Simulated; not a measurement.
**CH₆InNO₂: two torsions**

Method: RKS PBE-D4/def2-SVP; program: unnamed code.

**1. Starting geometry**

11 atoms, charge 0, spin multiplicity 1.

Atoms are counted from 1 here; the program's logs count them from 0.

Bond lengths: C1–O2 1.406 Å, C1–H6 1.119 Å, C1–H7 1.116 Å, C1–H8 1.120 Å, O2–In3 2.034 Å, In3–N4 2.055 Å, In3–O5 2.027 Å, N4–H9 1.030 Å, N4–H10 1.030 Å, O5–H11 0.977 Å. Angles: O2–C1–H6 112.6°, O2–C1–H7 109.3°, O2–C1–H8 114.7°, H6–C1–H7 106.8°, H6–C1–H8 106.7°, H7–C1–H8 106.3°, C1–O2–In3 121.2°, O2–In3–N4 119.5°, O2–In3–O5 116.8°, N4–In3–O5 122.8°, In3–N4–H9 110.5°, In3–N4–H10 110.7°, H9–N4–H10 106.6°, In3–O5–H11 108.9°.

Coordinates:

```tsv
atom	x (Å)	y (Å)	z (Å)
C1	-1.1054	-1.5091	0.9483
O2	-0.5919	-0.2077	1.0917
In3	0.5106	0.6583	-0.3824
N4	1.2059	2.5759	-0.1316
O5	1.1501	-0.5542	-1.8762
H6	-2.1404	-1.5191	0.5235
H7	-1.1631	-1.9960	1.9504
H8	-0.4876	-2.1870	0.3050
H9	0.5135	3.1477	0.3722
H10	1.3559	3.0305	-1.0433
H11	0.7524	-1.4392	-1.7575
```

This geometry comes from a loose relaxation at PBE in a small basis, which is not shown.

**3. Setting up the map**

The axes are (1) dihedral C1–O2–In3–N4: 10 values from −180 to 144 °, periodic; (2) dihedral O2–In3–N4–H9: 10 values from −180 to 144 °, periodic.

Nothing else is relaxed (all other coordinates rigid). Energies count from the relaxed molecule at the same level. Points are written as (first, second).

(The set-up runs are not shown.)

**4. The run at (72°, −108°)**

The input, input.yaml:

```yaml
crystal:
  periodic: [false, false, false]
  atoms:
    - { symbol: C, position_ang: [-1.109892, -1.507434, 0.946427] }
    - { symbol: O, position_ang: [-0.599728, -0.204524, 1.085986] }
    - { symbol: In, position_ang: [0.513221, 0.657625, -0.381933] }
    - { symbol: "N", position_ang: [-0.400824, 1.258523, -2.121797] }
    - { symbol: O, position_ang: [2.410897, 1.182061, 0.100768] }
    - { symbol: H, position_ang: [-2.157184, -1.517258, 0.554154] }
    - { symbol: H, position_ang: [-1.133843, -2.00617, 1.943837] }
    - { symbol: H, position_ang: [-0.510854, -2.175446, 0.276241] }
    - { symbol: H, position_ang: [-0.1435, 0.633898, -2.898874] }
    - { symbol: H, position_ang: [-0.090912, 2.203568, -2.388338] }
    - { symbol: H, position_ang: [2.610594, 0.857991, 1.001049] }
basis:
  gaussian: { orbitals: def2-SVP }
hamiltonian:
  xc: pbe
  dispersion: d4
output:
  forces: true
```

On the command line:

```bash
$ dft run input.yaml --threads 1 --pin off --max-ram 2560MiB --backend cpu --events-out ev --progress --plain --runs-dir out
```

What time and memory should one allow on 1 thread of Arm Neoverse V2, shared host?

About 3 s, with a peak of 0.14 GiB.
